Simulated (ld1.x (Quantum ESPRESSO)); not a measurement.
# Gold: generating and testing a TM potential

Aim: build the potential from the settings below, then test how well it stands in for the atom: other configurations, scattering, ghost states and the plane-wave cutoff that it needs.

The numbers are computed with ld1.x (Quantum ESPRESSO) 7.5 (PBEsol, scalar-relativistic, spin-unpolarised reference atom).

## (1) Starting point

Typed settings, in words:

- element: gold (Au, Z = 79)
- type: norm-conserving Troullier–Martins (Kleinman–Bylander form)
- frozen core: [Xe] 4f14
- valence charge: 11
- reference configuration: 5d10 6s1 6p0
- partial waves: 6s (bound): rc 1.90 bohr; 6p (bound, empty): rc 3.00 bohr; 5d (bound): rc 1.30 bohr
- local potential: all-electron potential smoothed inside 1.40 bohr (lloc = -1)
- core correction: not asked for

The outer shells as boxes (Hund's rule for the drawing; the calculation is spin-unpolarised):

```
[Xe] core
4f [↑↓][↑↓][↑↓][↑↓][↑↓][↑↓][↑↓]
5d [↑↓][↑↓][↑↓][↑↓][↑↓]
6s [↑ ]
6p [  ][  ][  ]
```

## (2) Generating the potential

The input, Au.in:

```
 &input
   title='Au', zed=79., rel=1, dft='PBESOL', iswitch=3,
   config='[Xe] 4f14 5d10 6s1 6p0',
   nld=3, rlderiv=3.25, eminld=-3.0, emaxld=5.0, deld=0.02
 /
 &inputp
   pseudotype=2, tm=.true., lloc=-1, rcloc=1.40,
   nlcc=.false.,
   file_pseudopw='Au.UPF', file_wfcaegen='ae.wfc', file_wfcncgen='nc.wfc', file_beta='beta', file_chi='chi'
 /
3
6S  1  0   1.00   0.00  1.90  1.90  0.0
6P  2  1   0.00   0.00  3.00  3.00  0.0
5D  3  2  10.00   0.00  1.30  1.30  0.0
 &test
   configts(1)='5d10 6s1 6p0'
 /
```

Launch:

```console
$ ld1.x < Au.in > Au.out
```

The output, Au.out (without the banner and most projector matrices):

```text
     Program LD1 v.7.5
     --------------------------- All-electron run ----------------------------

     Au
     scalar relativistic calculation

     atomic number is 79.00
     dft =PBESOL   lsd =0 sic =0 latt =0  beta=0.20 tr2=1.0E-14
     Exchange-correlation= PBESOL
                           (   1   4  10   8   0   0   0)
     mesh =1279 r(mesh) = 100.03820 a.u. xmin = -7.00 dx = 0.01250
     1 Ry =  13.60569312 eV, c = 137.03599908

     n l     nl                  e(Ry)          e(Ha)          e(eV)
     1 0     1S 1( 2.00)     -5935.7576     -2967.8788    -80760.0967
     2 0     2S 1( 2.00)     -1047.3077      -523.6538    -14249.3469
     2 1     2P 1( 6.00)      -905.3791      -452.6896    -12318.3104
     3 0     3S 1( 2.00)      -247.1762      -123.5881     -3363.0041
     3 1     3P 1( 6.00)      -206.0203      -103.0101     -2803.0489
     4 0     4S 1( 2.00)       -53.6236       -26.8118      -729.5858
     4 1     4P 1( 6.00)       -40.1299       -20.0650      -545.9954
     3 2     3D 1(10.00)      -162.0761       -81.0381     -2205.1580
     5 0     5S 1( 2.00)        -7.9699        -3.9850      -108.4366
     5 1     5P 1( 6.00)        -4.3955        -2.1978       -59.8042
     4 2     4D 1(10.00)       -23.9421       -11.9710      -325.7487
     4 3     4F 1(14.00)        -5.9675        -2.9838       -81.1921
     5 2     5D 1(10.00)        -0.5072        -0.2536        -6.9013
     6 0     6S 1( 1.00)        -0.4263        -0.2131        -5.7999
     6 1     6P 1( 0.00)        -0.0516        -0.0258        -0.7020

     final scf error:  5.2E-15 reached in  36 iterations

     Etot =  -38013.230814 Ry,  -19006.615407 Ha, -517196.353070 eV

     Ekin =   42540.318734 Ry,   21270.159367 Ha,  578790.522045 eV
     Encl =  -94610.850843 Ry,  -47305.425422 Ha,-1287246.202680 eV
     Eh   =   14771.373626 Ry,    7385.686813 Ha,  200974.776560 eV
     Exc  =    -714.072330 Ry,    -357.036165 Ha,   -9715.448995 eV

     normalization and overlap integrals

     s(1S/1S) =  1.000000  <r> =   0.0169  <r2> =    0.0004  r(max) =   0.0104
     s(2S/2S) =  1.000000  <r> =   0.0711  <r2> =    0.0060  r(max) =   0.0604
     s(2P/2P) =  1.000000  <r> =   0.0643  <r2> =    0.0050  r(max) =   0.0501
     s(3S/3S) =  1.000000  <r> =   0.1839  <r2> =    0.0387  r(max) =   0.1704
     s(3P/3P) =  1.000000  <r> =   0.1852  <r2> =    0.0398  r(max) =   0.1683
     s(4S/4S) =  1.000000  <r> =   0.4071  <r2> =    0.1870  r(max) =   0.3841
     s(4P/4P) =  1.000000  <r> =   0.4337  <r2> =    0.2138  r(max) =   0.4038
     s(3D/3D) =  1.000000  <r> =   0.1677  <r2> =    0.0329  r(max) =   0.1378
     s(5S/5S) =  1.000000  <r> =   0.9266  <r2> =    0.9637  r(max) =   0.8441
     s(5P/5P) =  1.000000  <r> =   1.0729  <r2> =    1.3036  r(max) =   0.9565
     s(4D/4D) =  1.000000  <r> =   0.4585  <r2> =    0.2429  r(max) =   0.4088
     s(4F/4F) =  1.000000  <r> =   0.4987  <r2> =    0.3016  r(max) =   0.3746
     s(5D/5D) =  1.000000  <r> =   1.6192  <r2> =    3.1812  r(max) =   1.2129
     s(6S/6S) =  1.000000  <r> =   2.8452  <r2> =    9.3488  r(max) =   2.3234
     s(6P/6P) =  1.000000  <r> =   5.0741  <r2> =   31.6865  r(max) =   3.5539

     ------------------------ End of All-electron run ------------------------

     --------------------- Generating NC pseudopotential ---------------------

      Generating local potential from pseudized AE potential:
      Matching radius rcloc =   1.4000

      Local pseudo, rcloc= 1.392 Estimated cut-off energy=    13.18 Ry

      Wfc   6S  rcut= 1.879  Using Troullier-Martins method

      Wfc   6P  rcut= 3.021  Using Troullier-Martins method

      Wfc   5D  rcut= 1.291  Using Troullier-Martins method

     ------------------- End of pseudopotential generation -------------------

     [... the all-electron block is printed once more ...]


     Computing logarithmic derivative in   3.23595
     Message from routine run_pseudo:
     Warning: convergence not achieved
     Computing logarithmic derivative in   3.23595
     Computing the partial wave expansion
     R is outside the sphere for l=    0 j= 0.00
     R is outside the sphere for l=    1 j= 0.00
     R is outside the sphere for l=    2 j= 0.00

     ---------------------- Testing the pseudopotential ----------------------

     Au
     scalar relativistic calculation

     atomic number is 79.00   valence charge is 11.00
     dft =PBESOL   lsd =0 sic =0 latt =0  beta=0.20 tr2=1.0E-14
     mesh =1279 r(mesh) = 100.03820 xmin = -7.00 dx = 0.01250

     n l     nl             e AE (Ry)        e PS (Ry)    De AE-PS (Ry)
     3 2     5D   1(10.00)       -0.50724       -0.50722       -0.00002
     1 0     6S   1( 1.00)       -0.42628       -0.42628       -0.00000
     2 1     6P   1( 0.00)       -0.05160       -0.05160       -0.00000

     eps = 5.9E-10  iter =201

     Etot =  -38013.230814 Ry,  -19006.615407 Ha, -517196.353070 eV
     Etotps =   -66.517243 Ry,     -33.258621 Ha,    -905.013194 eV

     Ekin =      49.184658 Ry,      24.592329 Ha,     669.191360 eV
     Encl =    -175.434111 Ry,     -87.717055 Ha,   -2386.902674 eV
     Ehrt =      64.138540 Ry,      32.069270 Ha,     872.649294 eV
     Ecxc =     -10.232263 Ry,      -5.116131 Ha,    -139.217025 eV
     Epseu=       5.825933 Ry,       2.912966 Ha,      79.265850 eV

     ---------------------- End of pseudopotential test ----------------------
```

It took 5 s on 1 thread of Intel Xeon 6975P-C, shared host. (Generation and the later configuration tests together.)

Partial waves on a coarse radial grid (AE all-electron, PS pseudo):

| r (bohr) | 6s AE | 6s PS | 5d AE | 5d PS |
| --- | --- | --- | --- | --- |
| 0.150 | -0.1296 | 0.0292 | 0.1842 | 0.0078 |
| 0.300 | 0.1912 | 0.0581 | -0.3712 | 0.0582 |
| 0.450 | 0.0301 | 0.0866 | -0.2853 | 0.1753 |
| 0.600 | -0.2276 | 0.1148 | 0.1099 | 0.3521 |
| 0.750 | -0.3077 | 0.1440 | 0.4710 | 0.5511 |
| 0.900 | -0.2293 | 0.1766 | 0.7060 | 0.7211 |
| 1.050 | -0.0717 | 0.2168 | 0.8243 | 0.8253 |
| 1.200 | 0.1045 | 0.2692 | 0.8598 | 0.8598 |
| 1.350 | 0.2661 | 0.3374 | 0.8439 | 0.8439 |
| 1.500 | 0.3997 | 0.4195 | 0.7996 | 0.7996 |
| 1.650 | 0.5021 | 0.5044 | 0.7413 | 0.7413 |
| 1.800 | 0.5756 | 0.5757 | 0.6779 | 0.6779 |
| 1.950 | 0.6244 | 0.6244 | 0.6144 | 0.6144 |
| 2.100 | 0.6526 | 0.6526 | 0.5537 | 0.5537 |
| 2.250 | 0.6645 | 0.6645 | 0.4972 | 0.4972 |
| 2.400 | 0.6638 | 0.6638 | 0.4452 | 0.4452 |
| 2.550 | 0.6533 | 0.6533 | 0.3980 | 0.3980 |
| 2.700 | 0.6356 | 0.6356 | 0.3554 | 0.3554 |
| 2.850 | 0.6126 | 0.6126 | 0.3171 | 0.3171 |
| 3.000 | 0.5859 | 0.5859 | 0.2828 | 0.2828 |
| 3.150 | 0.5569 | 0.5569 | 0.2520 | 0.2520 |
| 3.300 | 0.5266 | 0.5266 | 0.2246 | 0.2246 |
| 3.450 | 0.4956 | 0.4956 | 0.2001 | 0.2001 |
| 3.600 | 0.4647 | 0.4647 | 0.1783 | 0.1783 |
| 3.750 | 0.4343 | 0.4343 | 0.1589 | 0.1589 |
| 3.900 | 0.4048 | 0.4048 | 0.1416 | 0.1416 |

## (3) Testing the new file in other configurations

The input, Au.test.in:

```
 &input
   title='Au', zed=79., rel=1, dft='PBESOL', iswitch=2,
   config='[Xe] 4f14 5d10 6s1 6p0'
 /
 &test
   file_pseudo='Au.UPF', nconf=8,
   configts(1)='5d10 6s1 6p0',
   configts(2)='5d10 6s0 6p0',
   configts(3)='5d9 6s0 6p0',
   configts(4)='5d8 6s0 6p0',
   configts(5)='5d9 6s2 6p0',
   configts(6)='5d10 6s0.5 6p0',
   configts(7)='5d7 6s0 6p0',
   configts(8)='5d9 6s1 6p0'
 /
```

Launch:

```console
$ ld1.x < Au.test.in > Au.test.out
```

Au.test.out, the pseudopotential blocks, each with the warnings that came before it:

```text
     Warning: convergence not achieved
     ---------------------- Testing the pseudopotential ----------------------

     Au
     scalar relativistic calculation

     atomic number is 79.00   valence charge is 11.00
     dft =PBESOL   lsd =0 sic =0 latt =0  beta=0.20 tr2=1.0E-14
     mesh =1279 r(mesh) = 100.03820 xmin = -7.00 dx = 0.01250

     n l     nl             e AE (Ry)        e PS (Ry)    De AE-PS (Ry)
     3 2     5D   1(10.00)       -0.50724       -0.50722       -0.00002
     1 0     6S   1( 1.00)       -0.42628       -0.42628       -0.00000
     2 1     6P   1( 0.00)       -0.05160       -0.05160       -0.00000

     eps = 5.8E-11  iter =201

     Etot =  -38013.230814 Ry,  -19006.615407 Ha, -517196.353068 eV
     Etotps =   -66.517243 Ry,     -33.258621 Ha,    -905.013194 eV

     Ekin =      49.184658 Ry,      24.592329 Ha,     669.191360 eV
     Encl =    -175.434111 Ry,     -87.717055 Ha,   -2386.902674 eV
     Ehrt =      64.138540 Ry,      32.069270 Ha,     872.649294 eV
     Ecxc =     -10.232263 Ry,      -5.116131 Ha,    -139.217025 eV
     Epseu=       5.825933 Ry,       2.912966 Ha,      79.265850 eV

     ---------------------- End of pseudopotential test ----------------------

     ---------------------- Testing the pseudopotential ----------------------

     Au
     [...]
     n l     nl             e AE (Ry)        e PS (Ry)    De AE-PS (Ry)
     3 2     5D   1(10.00)       -1.12868       -1.12728       -0.00140
     1 0     6S   1( 0.00)       -0.97196       -0.97213        0.00017
     2 1     6P   1( 0.00)       -0.48608       -0.48674        0.00066

     eps = 4.3E-15  iter =  9

     Etot =  -38012.537066 Ry,  -19006.268533 Ha, -517186.914143 eV
     Etotps =   -65.823091 Ry,     -32.911545 Ha,    -895.568771 eV
     dEtot_ae =       0.693748 Ry
     dEtot_ps =       0.694152 Ry,   Delta E=      -0.000404 Ry

     [...]
     ---------------------- End of pseudopotential test ----------------------

     Warning: n=2, l=1 expected 0 nodes, found 1
     ---------------------- Testing the pseudopotential ----------------------

     Au
     [...]
     n l     nl             e AE (Ry)        e PS (Ry)    De AE-PS (Ry)
     3 2     5D   1( 9.00)       -2.01124       -2.01185        0.00061
     1 0     6S   1( 0.00)       -1.67248       -1.67166       -0.00082
     2 1     6P   1( 0.00)       -1.06545       -1.35031        0.28486  !

     eps = 1.6E-15  iter =  7

     Etot =  -38010.976112 Ry,  -19005.488056 Ha, -517165.676280 eV
     Etotps =   -64.262579 Ry,     -32.131289 Ha,    -874.336924 eV
     dEtot_ae =       2.254702 Ry
     dEtot_ps =       2.254664 Ry,   Delta E=       0.000038 Ry

     [...]
     ---------------------- End of pseudopotential test ----------------------

     ---------------------- Testing the pseudopotential ----------------------

     Au
     [...]
     n l     nl             e AE (Ry)        e PS (Ry)    De AE-PS (Ry)
     3 2     5D   1( 8.00)       -2.98828       -2.99451        0.00623  !
     1 0     6S   1( 0.00)       -2.44354       -2.44510        0.00155
     2 1     6P   1( 0.00)       -1.72646       -1.72646        0.00000

     eps = 1.8E-15  iter =  7

     Etot =  -38008.483989 Ry,  -19004.241994 Ha, -517131.769222 eV
     Etotps =   -61.766789 Ry,     -30.883394 Ha,    -840.379973 eV
     dEtot_ae =       4.746825 Ry
     dEtot_ps =       4.750454 Ry,   Delta E=      -0.003629 Ry

     [...]
     ---------------------- End of pseudopotential test ----------------------

     Warning: convergence not achieved
     ---------------------- Testing the pseudopotential ----------------------

     Au
     [...]
     n l     nl             e AE (Ry)        e PS (Ry)    De AE-PS (Ry)
     3 2     5D   1( 9.00)       -0.65941       -0.66149        0.00207
     1 0     6S   1( 2.00)       -0.49323       -0.49181       -0.00142
     2 1     6P   1( 0.00)       -0.07741       -0.07595       -0.00146

     eps = 1.5E-09  iter =201

     Etot =  -38013.107863 Ry,  -19006.553931 Ha, -517194.680231 eV
     Etotps =   -66.392852 Ry,     -33.196426 Ha,    -903.320773 eV
     dEtot_ae =       0.122951 Ry
     dEtot_ps =       0.124391 Ry,   Delta E=      -0.001439 Ry

     [...]
     ---------------------- End of pseudopotential test ----------------------

     Warning: convergence not achieved
     ---------------------- Testing the pseudopotential ----------------------

     Au
     [...]
     n l     nl             e AE (Ry)        e PS (Ry)    De AE-PS (Ry)
     3 2     5D   1(10.00)       -0.80784       -0.80719       -0.00064
     1 0     6S   1( 0.50)       -0.69146       -0.69163        0.00017
     2 1     6P   1( 0.00)       -0.25666       -0.25693        0.00027

     eps = 9.8E-11  iter =201

     Etot =  -38012.952200 Ry,  -19006.476100 Ha, -517192.562334 eV
     Etotps =   -66.238474 Ry,     -33.119237 Ha,    -901.220351 eV
     dEtot_ae =       0.278614 Ry
     dEtot_ps =       0.278769 Ry,   Delta E=      -0.000155 Ry

     [...]
     ---------------------- End of pseudopotential test ----------------------

     Warning: n=1, l=0 expected 0 nodes, found 1
     ---------------------- Testing the pseudopotential ----------------------

     Au
     [...]
     n l     nl             e AE (Ry)        e PS (Ry)    De AE-PS (Ry)
     3 2     5D   1( 7.00)       -4.04343       -4.05898        0.01555  !
     1 0     6S   1( 0.00)       -3.27381       -3.27381        0.00000
     2 1     6P   1( 0.00)       -2.45371       -2.45371        0.00000

     eps = 7.6E-15  iter =  8

     Etot =  -38004.975084 Ry,  -19002.487542 Ha, -517084.028136 eV
     Etotps =   -58.246311 Ry,     -29.123155 Ha,    -792.481431 eV
     dEtot_ae =       8.255730 Ry
     dEtot_ps =       8.270932 Ry,   Delta E=      -0.015202 Ry

     [...]
     ---------------------- End of pseudopotential test ----------------------

     Warning: convergence not achieved
     ---------------------- Testing the pseudopotential ----------------------

     Au
     [...]
     n l     nl             e AE (Ry)        e PS (Ry)    De AE-PS (Ry)
     3 2     5D   1( 9.00)       -1.30155       -1.30255        0.00100
     1 0     6S   1( 1.00)       -1.05805       -1.05693       -0.00112
     2 1     6P   1( 0.00)       -0.53816       -0.61825        0.08009  !

     eps = 2.6E-10  iter =201

     Etot =  -38012.337452 Ry,  -19006.168726 Ha, -517184.198260 eV
     Etotps =   -65.623457 Ry,     -32.811728 Ha,    -892.852617 eV
     dEtot_ae =       0.893362 Ry
     dEtot_ps =       0.893786 Ry,   Delta E=      -0.000424 Ry

     [...]
     ---------------------- End of pseudopotential test ----------------------
```

Energies count from the reference configuration 5d10 6s1 6p0; the error is all-electron less pseudo. A star marks tests that logged a warning. The frozen-core shift comes from a second all-electron run, not shown, with the core orbitals held at their reference shape; it is that run's ΔE less the relaxed one.

```csv
valence configuration,charge,ΔE all-electron (eV),error AE − PS (meV),frozen-core shift (meV)
5d10 6s0 6p0,+1,9.439,-5.5,+5.6
5d9 6s0 6p0 *,+2,30.677,+0.5,+34
5d8 6s0 6p0,+3,64.584,-49,+195
5d9 6s2 6p0 *,0,1.673,-20,+17
5d10 6s0.5 6p0 *,+0.5,3.791,-2.1,+2.1
5d7 6s0 6p0 *,+4,112.325,-207,+606
5d9 6s1 6p0 *,+1,12.155,-5.8,+19
```

## (4) Scattering by logarithmic derivatives

Taken from the files of the generation run. The phase is arctan(r·u′/u) with u = r·R, unwrapped, with energies in Ry. A pole is an energy at which the radial function vanishes at the test radius. The pseudo phase is shifted by a multiple of π to meet the all-electron one at the reference energy. Levels narrower than the energy grid can be missing from the poles. The last column is the largest difference on the grid between −1 and +1 Ry.

| channel | radius (bohr) | reference (Ry) | poles AE | poles PS | window around the reference with phases within 0.05 rad (Ry) | largest difference near zero (rad) |
| --- | --- | --- | --- | --- | --- | --- |
| s | 3.24 | -0.43 | 0.32 | 0.30, 3.37 | below 1.4 | 0.012 |
| p | 3.24 | -0.05 | 1.45 | 1.38 | below 2.3 | 0.007 |
| d | 3.24 | -0.51 | -0.40, 3.43 | -0.40, 3.41 | the whole range | 0.001 |

Phases (rad) along the scan:

| E (Ry) | s AE | s PS | d AE | d PS |
| --- | --- | --- | --- | --- |
| -3.00 | 1.370 | 1.370 | 1.395 | 1.395 |
| -2.52 | 1.344 | 1.344 | 1.379 | 1.379 |
| -2.04 | 1.305 | 1.304 | 1.357 | 1.357 |
| -1.56 | 1.233 | 1.232 | 1.323 | 1.323 |
| -1.08 | 1.046 | 1.045 | 1.253 | 1.253 |
| -0.60 | -0.105 | -0.106 | 0.270 | 0.270 |
| -0.12 | -1.370 | -1.372 | -1.774 | -1.774 |
| 0.36 | -1.583 | -1.588 | -1.929 | -1.930 |
| 0.84 | -1.685 | -1.697 | -2.198 | -2.199 |
| 1.32 | -1.779 | -1.815 | -3.150 | -3.159 |
| 1.80 | -1.922 | -2.090 | -4.215 | -4.220 |
| 2.28 | -2.297 | -3.673 | -4.505 | -4.508 |
| 2.76 | -3.591 | -4.497 | -4.622 | -4.624 |
| 3.24 | -4.309 | -4.680 | -4.691 | -4.693 |
| 3.72 | -4.505 | -4.801 | -4.742 | -4.744 |
| 4.20 | -4.594 | -5.004 | -4.789 | -4.793 |
| 4.68 | -4.646 | -6.271 | -4.845 | -4.851 |

## (5) Plane-wave convergence, by spherical Bessel functions

A separate test, outside the generator: the pseudo-atom's Hamiltonian at the reference potential is diagonalised in spherical Bessel functions j_l(qr) that vanish at 20 bohr, with q² up to the cutoff.

All-electron valence levels (Ry): 6s -0.4263, 6p -0.0516, 5d -0.5072. The lowest levels of each channel (Ry) by cutoff; the last column sums, over occupied levels, occupation times the distance from the level at 400 Ry. A positive value at high cutoff is not a bound level.

| cutoff (Ry) | s #1 | s #2 | p #1 | p #2 | d #1 | f #1 | Σ f·Δε (mRy) |
| --- | --- | --- | --- | --- | --- | --- | --- |
| 8 | -2.1344 | -0.3852 | -0.0513 | 0.0585 | 0.0532 | 0.1153 | 5645.0 |
| 18 | -8.9283 | -0.4222 | -2.1193 | -0.0515 | -0.3175 | 0.1152 | 1901.5 |
| 30 | -10.8323 | -0.4249 | -4.0826 | -0.0515 | -0.4829 | 0.1152 | 244.4 |
| 50 | -11.3570 | -0.4260 | -4.7698 | -0.0515 | -0.5061 | 0.1152 | 11.1 |
| 60 | -11.3965 | -0.4261 | -4.8278 | -0.0515 | -0.5064 | 0.1152 | 8.7 |
| 70 | -11.4138 | -0.4262 | -4.8487 | -0.0515 | -0.5068 | 0.1152 | 4.1 |
| 90 | -11.4198 | -0.4262 | -4.8573 | -0.0515 | -0.5072 | 0.1152 | 0.4 |
| 110 | -11.4199 | -0.4263 | -4.8582 | -0.0515 | -0.5072 | 0.1152 | 0.2 |
| 400 | -11.4200 | -0.4263 | -4.8583 | -0.0515 | -0.5072 | 0.1152 | 0.0 |

The sum stays within 10 mRy from 60 Ry and within 1 mRy from 90 Ry. The sum leaves out empty levels, which can need more. Ghost test: ghost states, bound below the all-electron valence or empty levels of the same l: s at -155.4 eV, p at -66.1 eV.

## (6) What came out

```
                                                quantity                                                      value
               cutoffs for 10 and 1 mRy, occupied levels                                            60 Ry and 90 Ry
                                            bound ghosts                            s at -155.38 eV, p at -66.10 eV
                            largest test error (AE − PS)  -207 meV, for 5d7 6s0 6p0 (one of 6 tests with a warning)
largest phase difference near zero energy, channels read                                                  0.012 rad
```

In words: A bound ghost (s, p) makes it unfit for use: electrons can fall into a state that the atom doesn't have. By total energies transferability is fair for so large an energy: the largest error is 207 meV on 112.3 eV, for 5d7 6s0 6p0. That test lies far up in energy; among those under 40 eV, nearer to bonding, the largest error is 20 meV. By its cutoff, 60 Ry for the looser tolerance, it is of middling hardness. The slowest occupied level is 5d: taken alone it needs 60 Ry to come within 1 mRy, against 40 Ry for 6s. Near zero energy the phases of the channels with partial waves agree within 0.012 rad. All of this concerns the isolated atom, not yet a solid.
